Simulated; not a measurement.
Task: energies of removing a hydrogen of C2H6Si2, SMILES [SiH3]C1=C[SiH2]1, with the program through its Python package. Give the script and its output. Use (for the species named): r2scan0, pcseg-2 basis, multiplicity 1.

| atom | x (Å) | y (Å) | z (Å) |
| --- | --- | --- | --- |
| Si | -0.9792 | 0.9326 | -0.8553 |
| C | -0.1205 | -0.1697 | 0.0124 |
| C | -0.0552 | -1.3542 | 0.5300 |
| Si | 1.5044 | -0.3583 | 0.7901 |
| H | -1.3698 | 0.4783 | -2.2415 |
| H | -2.2946 | 1.3413 | -0.1787 |
| H | -0.2383 | 2.2413 | -1.0373 |
| H | -0.5248 | -2.2495 | 0.6673 |
| H | 1.5857 | 0.0027 | 2.2668 |
| H | 2.5754 | -0.9157 | 0.0491 |

Script `run_bde.py`:
```python
# -*- coding: utf-8 -*-
"""X-H bond energies of C2H6Si2 without relaxation."""

import dft as az


def total_energy(molecule, charge=0, unpaired=0):
    calc = molecule.calculation().basis(gaussian="pcseg-2").functional("r2scan0")
    if charge:
        calc = calc.charge(charge)
    if unpaired:
        calc = calc.spin("collinear", total=unpaired)
    report = calc.run(threads=1, pin="off").report
    if report["published_state_doubts"]:
        print("  doubts:", report["published_state_doubts"])
    return report["free_energy_ev"]

GEOMETRY = """
Si   -0.97920    0.93260   -0.85530
C    -0.12050   -0.16970    0.01240
C    -0.05520   -1.35420    0.53000
Si    1.50440   -0.35830    0.79010
H    -1.36980    0.47830   -2.24150
H    -2.29460    1.34130   -0.17870
H    -0.23830    2.24130   -1.03730
H    -0.52480   -2.24950    0.66730
H     1.58570    0.00270    2.26680
H     2.57540   -0.91570    0.04910
"""

def without(molecule, index):
    rest = az.Crystal.molecule()
    for i, site in enumerate(molecule.cartesian_sites):
        if i != index:
            rest = rest.atom(site.symbol, site.position_ang)
    return rest

molecule = az.Crystal.molecule()
for line in GEOMETRY.strip().splitlines():
    symbol, *xyz = line.split()
    molecule = molecule.atom(symbol, [float(v) for v in xyz])

whole = total_energy(molecule, 0)
hydrogen = total_energy(az.Crystal.molecule().atom("H", (0, 0, 0)), 0, 1)
print(f"E(molecule) = {whole:.5f} eV, E(H) = {hydrogen:.5f} eV")
for index in [6, 7, 9]:
    radical = total_energy(without(molecule, index), 0, 1)
    print(f"H{index}: homolysis {96.485332 * (radical + hydrogen - whole):.1f} kJ/mol")
```

```console
$ python run_bde.py
E(molecule) = -17921.94652 eV, E(H) = -13.60583 eV
H6: homolysis 387.6 kJ/mol
H7: homolysis 407.7 kJ/mol
H9: homolysis 363.8 kJ/mol
```

Reading the output:
- Total energies depend on the basis set; only differences at equal settings carry meaning.
- The geometry is a force-field or estimated start, not a minimum of this method, and the basis set is short of its limit. All parts are taken at fixed geometry, without zero-point energy.
- The whole script took 90 s on 1 thread of Arm Neoverse V1 (shared host), peak memory 0.61 GiB.
